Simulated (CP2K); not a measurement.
# PM3 run of CH5BN2 (SMILES NC1BN1)

What is the energy change on altering one bond length of CH5BN2 at PM3? 

The results are computed with CP2K 2026.2.

5 further runs of the same task are left out: 2 that didn't finish, 3 set aside as unsound or not needed.

### 1 The molecule

The species is CH5BN2 (9 atoms), meant as a singlet with charge 0. As SMILES, `NC1BN1`. Geometry: relaxed at PBE0-D4/def2-TZVP. This is one conformer, not always the lowest.

Bond lengths: N1–C2 1.431 Å, C2–B3 1.561 Å, C2–N4 1.467 Å, B3–N4 1.341 Å, N1–H5 1.010 Å, N1–H6 1.010 Å, C2–H7 1.092 Å, B3–H8 1.184 Å, N4–H9 1.004 Å. Some angles: N1–C2–B3 121.1°, N1–C2–N4 117.3°, B3–C2–N4 52.5°, C2–B3–N4 60.2°, C2–N4–B3 67.4°, N1–C2–H7 115.1°, B3–C2–H7 121.0°, N4–C2–H7 113.6°, C2–N1–H5 112.4°, C2–N1–H6 112.7°.

### 2 A single-point energy at PM3

The input, molecule.xyz:

```xyz
9

N      0.142900     1.194400    -0.640600
C     -0.364200    -0.077200    -0.222300
B      0.591200    -1.194100     0.303200
N     -0.130500    -0.469900     1.171500
H      0.784000     1.117400    -1.417000
H     -0.589900     1.842600    -0.892400
H     -1.366400    -0.317200    -0.582700
H      1.414200    -2.039000     0.194700
H     -0.392800    -0.103200     2.068300
```

The input, run.inp:

```
&GLOBAL
  PROJECT run
  RUN_TYPE ENERGY
  PRINT_LEVEL MEDIUM
&END

&FORCE_EVAL
  METHOD QS
  &DFT
    ! Quickstep
    &QS
      METHOD PM3
      EPS_DEFAULT 1.0E-10
      &SE
        &COULOMB
          CUTOFF [angstrom] 50
          RC_RANGE [angstrom] 0
        &END
        &EXCHANGE
          CUTOFF [angstrom] 50
          RC_RANGE [angstrom] 0
        &END
      &END
    &END
    ! cluster boundary conditions
    &POISSON
      PERIODIC NONE
      POISSON_SOLVER ANALYTIC
    &END
    ! SCF settings
    &SCF
      SCF_GUESS ATOMIC
      EPS_SCF 1.0E-06
      MAX_SCF 150
      ADDED_MOS 4
      &DIAGONALIZATION
        ALGORITHM STANDARD
      &END
      &MIXING
        METHOD DIRECT_P_MIXING
        ALPHA 0.4
      &END
    &END
    ! extra output
    &PRINT
      &MOMENTS
        PERIODIC F
        REFERENCE COM
        MAX_MOMENT 1
      &END
      &MO ON
        ENERGIES T
        OCCUPATION_NUMBERS T
        NDIGITS 6
        &EACH
          QS_SCF 0
        &END
        ADD_LAST NUMERIC
      &END
      &HIRSHFELD OFF
      &END
    &END
  &END
  ! atoms, cell and kinds
  &SUBSYS
    ! vacuum box
    &CELL
      ABC 14.8 15.9 15.5
      PERIODIC NONE
    &END
    &TOPOLOGY
      COORD_FILE_NAME molecule.xyz
      COORD_FILE_FORMAT XYZ
      &CENTER_COORDINATES
      &END
    &END
  &END
&END
```

Command:

```sh
$ OMP_NUM_THREADS=1 cp2k.psmp -i run.inp -o run.out
```

Log:

```text
CP2K| version string:                                       CP2K version 2026.2
[...]
 GLOBAL| Method name                                                        CP2K
[...]
 GLOBAL| Run type                                                         ENERGY
[...]
                             - Atoms:                                          9
[...]
                             - Spherical basis functions:                     21
[...]
 Number of electrons:                                                         22
[...]
     1 P_Mix/Diag. 0.40E+00    0.0     0.75120658       -15.2914841914 -1.53E+01
[...]
    17 DIIS/Diag.  0.31E-06    0.0     0.00000098       -21.2117578482 -4.13E-11
  *** SCF run converged in    17 steps ***
  Core-core repulsion energy [eV]:                           1315.65463155704128
  Core Hamiltonian energy [eV]:                              -890.79613219409475
  Two-electron integral energy [eV]:                        -2004.11956888786699
  Electronic energy [eV]:                                   -1892.85591663802802
  Total energy [eV]:                                         -577.20128508098708
  Atomic reference energy [eV]:                               578.32597434738614
  Heat of formation [kcal/mol]:                                25.93595267872013
[...]
 SE_DIPOLE| Moment [Debye]          1.36331331      -0.54997319      -0.37241514
 SE_DIPOLE| Derivative [a.u.]       0.00000000       0.00000000       0.00000000
 ENERGY| Total FORCE_EVAL ( QS ) energy [hartree]            -21.211757848247636
[...]
```

It took 0.22 s on 1 thread of Arm Neoverse V2, shared host.

### 3 The distorted shape

The input, molecule.xyz:

```xyz
9

N      0.362742     0.999938    -0.565059
C     -0.144358    -0.271662    -0.146759
B      0.811042    -1.388562     0.378741
N      0.089342    -0.664362     1.247041
H      1.003842     0.922938    -1.341459
H     -0.589900     1.842600    -0.892400
H     -1.146558    -0.511662    -0.507159
H      1.634042    -2.233462     0.270241
H     -0.172958    -0.297662     2.143841
```

The input, calc.inp:

```
&GLOBAL
  PROJECT calc
  RUN_TYPE ENERGY
  PRINT_LEVEL MEDIUM
&END GLOBAL
&FORCE_EVAL
  METHOD Quickstep
  &DFT
    CHARGE 0
    MULTIPLICITY 1
    &QS
      METHOD PM3
      EPS_DEFAULT 1.0E-10
      &SE
        &COULOMB
          CUTOFF [angstrom] 50
          RC_RANGE [angstrom] 0
        &END COULOMB
        &EXCHANGE
          CUTOFF [angstrom] 50
          RC_RANGE [angstrom] 0
        &END EXCHANGE
      &END SE
    &END QS
    &POISSON
      PERIODIC NONE
      POISSON_SOLVER ANALYTIC
    &END POISSON
    &SCF
      SCF_GUESS ATOMIC
      EPS_SCF 1.0E-06
      MAX_SCF 150
      ADDED_MOS 4
      &DIAGONALIZATION
        ALGORITHM STANDARD
      &END DIAGONALIZATION
      &MIXING
        METHOD DIRECT_P_MIXING
        ALPHA 0.4
      &END MIXING
    &END SCF
    &PRINT
      &MOMENTS
        PERIODIC F
        REFERENCE COM
        MAX_MOMENT 1
      &END MOMENTS
      &MO ON
        ENERGIES T
        OCCUPATION_NUMBERS T
        NDIGITS 6
        &EACH
          QS_SCF 0
        &END EACH
        ADD_LAST NUMERIC
      &END MO
      &HIRSHFELD OFF
      &END HIRSHFELD
    &END PRINT
  &END DFT
  &SUBSYS
    &CELL
      ABC [angstrom] 14.8 16.1 15.5
      PERIODIC NONE
    &END CELL
    &TOPOLOGY
      COORD_FILE_NAME molecule.xyz
      COORD_FILE_FORMAT XYZ
      &CENTER_COORDINATES
      &END CENTER_COORDINATES
    &END TOPOLOGY
  &END SUBSYS
&END FORCE_EVAL
```

Command:

```sh
$ OMP_NUM_THREADS=1 cp2k.psmp calc.inp > calc.out
```

Log:

```text
CP2K| version string:                                       CP2K version 2026.2
[...]
 GLOBAL| Method name                                                        CP2K
[...]
 GLOBAL| Run type                                                         ENERGY
[...]
                             - Atoms:                                          9
[...]
                             - Spherical basis functions:                     21
[...]
 Number of electrons:                                                         22
[...]
     1 P_Mix/Diag. 0.40E+00    0.0     0.75682083       -15.3895891590 -1.54E+01
[...]
    18 DIIS/Diag.  0.13E-06    0.0     0.00000042       -21.1703992326 -1.98E-12
  *** SCF run converged in    18 steps ***
  Core-core repulsion energy [eV]:                           1301.15562196302039
  Core Hamiltonian energy [eV]:                              -888.43684833690770
  Two-electron integral energy [eV]:                        -1977.58926708026911
  Electronic energy [eV]:                                   -1877.23148187704237
  Total energy [eV]:                                         -576.07585991402175
  Atomic reference energy [eV]:                               578.32597434738614
  Heat of formation [kcal/mol]:                                51.88887562899131
[...]
 SE_DIPOLE| Moment [Debye]          1.33225781      -0.43454631      -0.35040441
 SE_DIPOLE| Derivative [a.u.]       0.00000000       0.00000000       0.00000000
 ENERGY| Total FORCE_EVAL ( QS ) energy [hartree]            -21.170399232570539
[...]
```

It took 0.22 s on 1 thread of Arm Neoverse V2, shared host.

### 4 What came out

At PM3:

| quantity | value |
| --- | --- |
| first shape: total energy | -21.21176 Eh |
| first shape: dipole moment | 1.52 D |
| first shape: HOMO energy | -9.24 eV |
| first shape: LUMO energy | 0.90 eV |
| first shape: HOMO–LUMO gap | 10.15 eV |
| first shape: heat of formation | 25.9 kcal/mol |
| distorted shape: total energy | -21.17040 Eh |
| distorted shape: dipole moment | 1.44 D |
| distorted shape: HOMO energy | -9.31 eV |
| distorted shape: LUMO energy | 0.87 eV |
| distorted shape: HOMO–LUMO gap | 10.18 eV |
| distorted shape: heat of formation | 51.9 kcal/mol |
| energy change with the N1–H6 bond stretched from 1.010 to 1.313 Å | 1.125 eV |

In words: With the N1–H6 bond stretched from 1.010 to 1.313 Å the energy rises by 1.13 eV (109 kJ/mol). The first shape isn't relaxed at this level, so the change isn't measured from a minimum.
